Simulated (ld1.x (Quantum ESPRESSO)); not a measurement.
# Pseudopotential generation for Se: TM, PBEsol

Task: generate the file, and judge it by its errors in other configurations, its logarithmic derivatives, its ghosts and its cutoff.

Program: ld1.x (Quantum ESPRESSO) 7.5. Reference atom: PBEsol, scalar-relativistic, spherical and spin-unpolarised. All values are calculated.

## (1) Starting point

Typed settings, in words:

- element: selenium (Se, Z = 34)
- type: norm-conserving Troullier–Martins (Kleinman–Bylander form)
- frozen core: [Ar] 3d10
- valence charge: 6
- reference configuration: 4s2 4p4
- partial waves: 4s (bound): rc 1.35 bohr; 4p (bound): rc 1.80 bohr; 4d channel at 0.4 Ry: rc 2.00 bohr
- local potential: all-electron potential smoothed inside 1.05 bohr (lloc = -1)
- core correction: Bessel-smoothed model core, default radius (core density twice the valence density)

The nodes and maxima of the atom's own shells, from an earlier all-electron run, set the scale for the radii.

All-electron outer shells of the reference configuration (PBEsol, scalar-relativistic, ld1.x):

```csv
shell,level (eV),outermost node (bohr),outermost maximum (bohr)
3p,-152.76,0.21,0.50
3d,-53.12,–,0.45
4s,-17.29,0.70,1.51
4p,-6.51,0.74,1.80
```

## (2) The generation run

File Se.in:

```
 &input
   title='Se', zed=34., rel=1, dft='PBESOL', iswitch=3,
   config='[Ar] 3d10 4s2 4p4 4d-2',
   nld=3, rlderiv=2.20, eminld=-3.0, emaxld=5.0, deld=0.02
 /
 &inputp
   pseudotype=2, tm=.true., lloc=-1, rcloc=1.05,
   nlcc=.true., new_core_ps=.true.,
   file_pseudopw='Se.UPF', file_wfcaegen='ae.wfc', file_wfcncgen='nc.wfc', file_beta='beta', file_chi='chi'
 /
3
4S  1  0   2.00   0.00  1.35  1.35  0.0
4P  2  1   4.00   0.00  1.80  1.80  0.0
4D  3  2  -2.00   0.40  2.00  2.00  0.0
 &test
   configts(1)='4s2 4p4'
 /
```

Started as:

```sh
$ ld1.x < Se.in > Se.out
```

Output in Se.out (without the banner and most projector matrices):

```text
     Program LD1 v.7.5
     --------------------------- All-electron run ----------------------------

     Se
     scalar relativistic calculation

     atomic number is 34.00
     dft =PBESOL   lsd =0 sic =0 latt =0  beta=0.20 tr2=1.0E-14
     Exchange-correlation= PBESOL
                           (   1   4  10   8   0   0   0)
     mesh =1211 r(mesh) =  99.34906 a.u. xmin = -7.00 dx = 0.01250
     1 Ry =  13.60569312 eV, c = 137.03599908

     n l     nl                  e(Ry)          e(Ha)          e(eV)
     1 0     1S 1( 2.00)      -918.3905      -459.1953    -12495.3394
     2 0     2S 1( 2.00)      -118.0358       -59.0179     -1605.9587
     2 1     2P 1( 6.00)      -103.8487       -51.9243     -1412.9329
     3 0     3S 1( 2.00)       -15.6618        -7.8309      -213.0903
     3 1     3P 1( 6.00)       -11.2273        -5.6137      -152.7552
     3 2     3D 1(10.00)        -3.9042        -1.9521       -53.1197
     4 0     4S 1( 2.00)        -1.2709        -0.6355       -17.2916
     4 1     4P 1( 4.00)        -0.4785        -0.2392        -6.5101

     final scf error:  7.0E-15 reached in  37 iterations

     Etot =   -4856.606378 Ry,   -2428.303189 Ha,  -66077.495998 eV

     Ekin =    4955.356302 Ry,    2477.678151 Ha,   67421.057163 eV
     Encl =  -11711.959396 Ry,   -5855.979698 Ha, -159349.325415 eV
     Eh   =    2072.227662 Ry,    1036.113831 Ha,   28194.093646 eV
     Exc  =    -172.230946 Ry,     -86.115473 Ha,   -2343.321391 eV

     normalization and overlap integrals

     s(1S/1S) =  1.000000  <r> =   0.0441  <r2> =    0.0026  r(max) =   0.0287
     s(2S/2S) =  1.000000  <r> =   0.1961  <r2> =    0.0453  r(max) =   0.1651
     s(2P/2P) =  1.000000  <r> =   0.1712  <r2> =    0.0359  r(max) =   0.1318
     s(3S/3S) =  1.000000  <r> =   0.5745  <r2> =    0.3801  r(max) =   0.5021
     s(3P/3P) =  1.000000  <r> =   0.5899  <r2> =    0.4084  r(max) =   0.5021
     s(3D/3D) =  1.000000  <r> =   0.6308  <r2> =    0.4982  r(max) =   0.4544
     s(4S/4S) =  1.000000  <r> =   1.7946  <r2> =    3.7050  r(max) =   1.5085
     s(4P/4P) =  1.000000  <r> =   2.2971  <r2> =    6.2421  r(max) =   1.7970

     ------------------------ End of All-electron run ------------------------

     --------------------- Generating NC pseudopotential ---------------------

      Generating local potential from pseudized AE potential:
      Matching radius rcloc =   1.0500

      Local pseudo, rcloc= 1.050 Estimated cut-off energy=    22.34 Ry

      Computing core charge for nlcc:

       r > 1.15 : true rho core
      Core charge pseudized with two Bessel functions
      Integrated core pseudo-charge :  11.09

      Wfc   4S  rcut= 1.348  Using Troullier-Martins method

      Wfc   4P  rcut= 1.820  Using Troullier-Martins method

      Wfc   4D  rcut= 2.011  Using Troullier-Martins method

     ------------------- End of pseudopotential generation -------------------

     [... the all-electron block is printed once more ...]


     Computing logarithmic derivative in   2.20871
     Computing logarithmic derivative in   2.20871
     Computing the partial wave expansion
     R is outside the sphere for l=    0 j= 0.00
     R is outside the sphere for l=    1 j= 0.00
     R is outside the sphere for l=    2 j= 0.00

     ---------------------- Testing the pseudopotential ----------------------

     Se
     scalar relativistic calculation

     atomic number is 34.00   valence charge is  6.00
     dft =PBESOL   lsd =0 sic =0 latt =0  beta=0.20 tr2=1.0E-14
     mesh =1211 r(mesh) =  99.34906 xmin = -7.00 dx = 0.01250

     n l     nl             e AE (Ry)        e PS (Ry)    De AE-PS (Ry)
     1 0     4S   1( 2.00)       -1.27091       -1.27092        0.00001
     2 1     4P   1( 4.00)       -0.47848       -0.47849        0.00000

     eps = 1.6E-15  iter =  4

     Etot =   -4856.606378 Ry,   -2428.303189 Ha,  -66077.495998 eV
     Etotps =   -42.741454 Ry,     -21.370727 Ha,    -581.527108 eV

     Ekin =       6.081983 Ry,       3.040992 Ha,      82.749601 eV
     Encl =     -40.368132 Ry,     -20.184066 Ha,    -549.236418 eV
     Ehrt =      15.321661 Ry,       7.660830 Ha,     208.461813 eV
     Ecxc =     -28.603853 Ry,     -14.301927 Ha,    -389.175251 eV
     (Ecc =     -23.904762 Ry,     -11.952381 Ha,    -325.240860 eV)
     Epseu=       4.826887 Ry,       2.413444 Ha,      65.673148 eV

     ---------------------- End of pseudopotential test ----------------------
```

It took 1.8 s on 1 thread of Neoverse-N1, shared host. (Generation and the later configuration tests together.)

All-electron and pseudo partial waves u(r) = r·R(r), from the program's wave files:

```csv
r (bohr),4s AE,4s PS,4p AE,4p PS
0.100,0.2056,0.0289,0.1903,0.0042
0.200,0.1133,0.0596,0.0212,0.0167
0.300,-0.2269,0.0937,-0.2062,0.0375
0.400,-0.3961,0.1332,-0.3076,0.0667
0.500,-0.3633,0.1803,-0.2856,0.1044
0.600,-0.2075,0.2371,-0.1875,0.1502
0.700,-0.0024,0.3055,-0.0547,0.2038
0.800,0.2049,0.3862,0.0858,0.2644
0.900,0.3896,0.4774,0.2191,0.3302
1.000,0.5414,0.5736,0.3375,0.3989
1.100,0.6580,0.6656,0.4380,0.4672
1.200,0.7416,0.7424,0.5204,0.5316
1.300,0.7963,0.7963,0.5855,0.5885
1.400,0.8264,0.8264,0.6350,0.6351
1.500,0.8364,0.8364,0.6704,0.6701
1.600,0.8304,0.8304,0.6937,0.6936
1.700,0.8122,0.8122,0.7067,0.7067
1.800,0.7848,0.7848,0.7111,0.7111
1.900,0.7508,0.7508,0.7083,0.7083
2.000,0.7125,0.7125,0.6997,0.6997
2.100,0.6716,0.6716,0.6865,0.6865
2.200,0.6294,0.6294,0.6697,0.6697
2.300,0.5869,0.5869,0.6501,0.6501
2.400,0.5450,0.5450,0.6284,0.6284
2.500,0.5042,0.5042,0.6053,0.6053
2.600,0.4650,0.4650,0.5811,0.5811
```

## (3) Testing the new file in other configurations

File Se.test.in:

```
 &input
   title='Se', zed=34., rel=1, dft='PBESOL', iswitch=2,
   config='[Ar] 3d10 4s2 4p4 4d-2'
 /
 &test
   file_pseudo='Se.UPF', nconf=8,
   configts(1)='4s2 4p4',
   configts(2)='4s2 4p3',
   configts(3)='4s2 4p2',
   configts(4)='4s2 4p1',
   configts(5)='4s0 4p6',
   configts(6)='4s2 4p3.5',
   configts(7)='4s1 4p5',
   configts(8)='4s2 4p4.3'
 /
```

Started as:

```sh
$ ld1.x < Se.test.in > Se.test.out
```

Se.test.out, the pseudopotential blocks:

```text
     ---------------------- Testing the pseudopotential ----------------------

     Se
     scalar relativistic calculation

     atomic number is 34.00   valence charge is  6.00
     dft =PBESOL   lsd =0 sic =0 latt =0  beta=0.20 tr2=1.0E-14
     mesh =1211 r(mesh) =  99.34906 xmin = -7.00 dx = 0.01250

     n l     nl             e AE (Ry)        e PS (Ry)    De AE-PS (Ry)
     1 0     4S   1( 2.00)       -1.27091       -1.27092        0.00001
     2 1     4P   1( 4.00)       -0.47848       -0.47849        0.00000

     eps = 8.0E-16  iter =  4

     Etot =   -4856.606378 Ry,   -2428.303189 Ha,  -66077.495998 eV
     Etotps =   -42.741454 Ry,     -21.370727 Ha,    -581.527113 eV

     Ekin =       6.081983 Ry,       3.040991 Ha,      82.749594 eV
     Encl =     -40.368132 Ry,     -20.184066 Ha,    -549.236411 eV
     Ehrt =      15.321660 Ry,       7.660830 Ha,     208.461810 eV
     Ecxc =     -28.603853 Ry,     -14.301927 Ha,    -389.175250 eV
     (Ecc =     -23.904762 Ry,     -11.952381 Ha,    -325.240860 eV)
     Epseu=       4.826887 Ry,       2.413444 Ha,      65.673144 eV

     ---------------------- End of pseudopotential test ----------------------

     ---------------------- Testing the pseudopotential ----------------------

     Se
     [...]
     n l     nl             e AE (Ry)        e PS (Ry)    De AE-PS (Ry)
     1 0     4S   1( 2.00)       -1.97535       -1.97506       -0.00029
     2 1     4P   1( 3.00)       -1.13318       -1.13298       -0.00020

     eps = 9.1E-15  iter =  9

     Etot =   -4855.808946 Ry,   -2427.904473 Ha,  -66066.646386 eV
     Etotps =   -41.944017 Ry,     -20.972009 Ha,    -570.677426 eV
     dEtot_ae =       0.797432 Ry
     dEtot_ps =       0.797437 Ry,   Delta E=      -0.000006 Ry

     [...]
     ---------------------- End of pseudopotential test ----------------------

     ---------------------- Testing the pseudopotential ----------------------

     Se
     [...]
     n l     nl             e AE (Ry)        e PS (Ry)    De AE-PS (Ry)
     1 0     4S   1( 2.00)       -2.76859       -2.76897        0.00039
     2 1     4P   1( 2.00)       -1.87353       -1.87408        0.00056

     eps = 3.1E-16  iter =  7

     Etot =   -4854.311980 Ry,   -2427.155990 Ha,  -66046.279128 eV
     Etotps =   -40.446792 Ry,     -20.223396 Ha,    -550.306633 eV
     dEtot_ae =       2.294398 Ry
     dEtot_ps =       2.294663 Ry,   Delta E=      -0.000265 Ry

     [...]
     ---------------------- End of pseudopotential test ----------------------

     ---------------------- Testing the pseudopotential ----------------------

     Se
     [...]
     n l     nl             e AE (Ry)        e PS (Ry)    De AE-PS (Ry)
     1 0     4S   1( 2.00)       -3.62854       -3.63256        0.00402
     2 1     4P   1( 1.00)       -2.67908       -2.68370        0.00462

     eps = 3.2E-15  iter =  7

     Etot =   -4852.040763 Ry,   -2426.020381 Ha,  -66015.377641 eV
     Etotps =   -38.173061 Ry,     -19.086530 Ha,    -519.370953 eV
     dEtot_ae =       4.565615 Ry
     dEtot_ps =       4.568394 Ry,   Delta E=      -0.002778 Ry

     [...]
     ---------------------- End of pseudopotential test ----------------------

     ---------------------- Testing the pseudopotential ----------------------

     Se
     [...]
     n l     nl             e AE (Ry)        e PS (Ry)    De AE-PS (Ry)
     1 0     4S   1( 0.00)       -1.38847       -1.38900        0.00053
     2 1     4P   1( 6.00)       -0.56610       -0.56554       -0.00055

     eps = 8.2E-15  iter = 20

     Etot =   -4854.990904 Ry,   -2427.495452 Ha,  -66055.516356 eV
     Etotps =   -41.124596 Ry,     -20.562298 Ha,    -559.528632 eV
     dEtot_ae =       1.615474 Ry
     dEtot_ps =       1.616859 Ry,   Delta E=      -0.001385 Ry

     [...]
     ---------------------- End of pseudopotential test ----------------------

     ---------------------- Testing the pseudopotential ----------------------

     Se
     [...]
     n l     nl             e AE (Ry)        e PS (Ry)    De AE-PS (Ry)
     1 0     4S   1( 2.00)       -1.61014       -1.60995       -0.00019
     2 1     4P   1( 3.50)       -0.79343       -0.79330       -0.00013

     eps = 2.9E-15  iter =  7

     Etot =   -4856.289578 Ry,   -2428.144789 Ha,  -66073.185709 eV
     Etotps =   -42.424636 Ry,     -21.212318 Ha,    -577.216572 eV
     dEtot_ae =       0.316800 Ry
     dEtot_ps =       0.316819 Ry,   Delta E=      -0.000019 Ry

     [...]
     ---------------------- End of pseudopotential test ----------------------

     ---------------------- Testing the pseudopotential ----------------------

     Se
     [...]
     n l     nl             e AE (Ry)        e PS (Ry)    De AE-PS (Ry)
     1 0     4S   1( 1.00)       -1.33172       -1.33221        0.00049
     2 1     4P   1( 5.00)       -0.52374       -0.52353       -0.00020

     eps = 2.8E-16  iter =  9

     Etot =   -4855.806121 Ry,   -2427.903061 Ha,  -66066.607952 eV
     Etotps =   -41.940773 Ry,     -20.970387 Ha,    -570.633292 eV
     dEtot_ae =       0.800257 Ry
     dEtot_ps =       0.800681 Ry,   Delta E=      -0.000424 Ry

     [...]
     ---------------------- End of pseudopotential test ----------------------

     ---------------------- Testing the pseudopotential ----------------------

     Se
     [...]
     n l     nl             e AE (Ry)        e PS (Ry)    De AE-PS (Ry)
     1 0     4S   1( 2.00)       -1.08238       -1.08250        0.00012
     2 1     4P   1( 4.30)       -0.30363       -0.30370        0.00007

     eps = 7.1E-15  iter =  9

     Etot =   -4856.723386 Ry,   -2428.361693 Ha,  -66079.087967 eV
     Etotps =   -42.858490 Ry,     -21.429245 Ha,    -583.119467 eV
     dEtot_ae =      -0.117008 Ry
     dEtot_ps =      -0.117036 Ry,   Delta E=       0.000028 Ry

     [...]
     ---------------------- End of pseudopotential test ----------------------
```

The tests as a table, with energies relative to 4s2 4p4.

```csv
valence configuration,charge,ΔE all-electron (eV),error AE − PS (meV)
4s2 4p3,+1,10.850,-0.1
4s2 4p2,+2,31.217,-3.6
4s2 4p1,+3,62.118,-38
4s0 4p6,0,21.980,-19
4s2 4p3.5,+0.5,4.310,-0.3
4s1 4p5,0,10.888,-5.8
4s2 4p4.3,-0.3,-1.592,+0.4
```

## (4) Logarithmic derivatives

Taken from the files of the generation run. The phase is arctan(r·u′/u) with u = r·R, unwrapped, with energies in Ry. A pole is an energy at which the radial function vanishes at the test radius. The pseudo phase is shifted by a multiple of π to meet the all-electron one at the reference energy. Levels narrower than the energy grid can be missing from the poles. The last column is the largest difference on the grid between −1 and +1 Ry.

| channel | radius (bohr) | reference (Ry) | poles AE | poles PS | window around the reference with phases within 0.05 rad (Ry) | largest difference near zero (rad) |
| --- | --- | --- | --- | --- | --- | --- |
| s | 2.21 | -1.27 | 0.08 | 0.08 | below 4.2 | 0.000 |
| p | 2.21 | -0.48 | 1.52 | 1.40, 4.73 | below 2.4 | 0.008 |
| d | 2.21 | 0.40 | 4.03 | 3.35 | below 2.2 | 0.007 |

Phases (rad) along the scan:

```csv
E (Ry),p AE,p PS,s AE,s PS
-3.00,1.240,1.238,1.138,1.139
-2.52,1.187,1.185,0.993,0.995
-2.04,1.104,1.101,0.620,0.621
-1.56,0.949,0.946,-0.430,-0.430
-1.08,0.586,0.583,-1.177,-1.177
-0.60,-0.291,-0.292,-1.424,-1.424
-0.12,-1.037,-1.038,-1.539,-1.538
0.36,-1.328,-1.332,-1.609,-1.609
0.84,-1.464,-1.472,-1.662,-1.662
1.32,-1.544,-1.558,-1.709,-1.708
1.80,-1.602,-1.626,-1.755,-1.755
2.28,-1.648,-1.692,-1.808,-1.809
2.76,-1.691,-1.782,-1.875,-1.877
3.24,-1.736,-1.998,-1.971,-1.977
3.72,-1.787,-3.656,-2.128,-2.144
4.20,-1.852,-4.551,-2.430,-2.479
4.68,-1.946,-4.703,-3.038,-3.153
```

## (5) Plane-wave convergence, by spherical Bessel functions

This step uses the generator's waves and projectors in a separate script. Basis: spherical Bessel functions vanishing at 20 bohr, q² up to the cutoff; potential fixed at the reference.

All-electron valence levels (Ry): 4s -1.2709, 4p -0.4785. The lowest levels of each channel (Ry) by cutoff; the last column sums, over occupied levels, occupation times the distance from the level at 400 Ry. A positive value at high cutoff is not a bound level.

```csv
cutoff (Ry),s #1,s #2,p #1,d #1,f #1,Σ f·Δε (mRy)
8,-1.1991,-0.0296,-0.4708,0.0677,0.1161,174.5
12,-1.2342,-0.0299,-0.4717,0.0676,0.1161,100.5
21,-1.2922,-0.5052,-0.4768,0.0676,0.1161,49.4
30,-2.9189,-1.2518,-0.4783,0.0676,0.1161,38.9
40,-4.8071,-1.2672,-0.4783,0.0676,0.1161,8.0
45,-5.1761,-1.2689,-0.4784,0.0676,0.1161,4.4
55,-5.6888,-1.2702,-0.4785,0.0676,0.1161,1.5
80,-5.9055,-1.2705,-0.4785,0.0676,0.1161,0.8
100,-5.9240,-1.2708,-0.4785,0.0676,0.1161,0.2
400,-5.9308,-1.2709,-0.4785,0.0676,0.1161,0.0
```

The sum stays within 10 mRy from 40 Ry and within 1 mRy from 80 Ry. The sum leaves out empty levels, which can need more. Ghost test: ghost state, bound below the all-electron valence or empty levels of the same l: s at -80.7 eV.

## (6) What came out

| quantity | value |
| --- | --- |
| cutoffs for 10 and 1 mRy, occupied levels | 40 Ry and 80 Ry |
| bound ghosts | s at -80.69 eV |
| largest test error (AE − PS) | -38 meV, for 4s2 4p1 |
| largest phase difference near zero energy, channels read | 0.008 rad |

In words: A bound ghost (s) makes it unfit for use: electrons can fall into a state that the atom doesn't have. By total energies transferability is fair: the largest error is 38 meV on 62.1 eV, for 4s2 4p1. That test lies far up in energy; among those under 40 eV, nearer to bonding, the largest error is 19 meV. By its cutoff, 40 Ry for the looser tolerance, it is of middling hardness. The slowest occupied level is 4s: taken alone it needs 50 Ry to come within 1 mRy, against 25 Ry for 4p. Near zero energy the phases of the channels with partial waves agree within 0.008 rad. All of this concerns the isolated atom, not yet a solid.
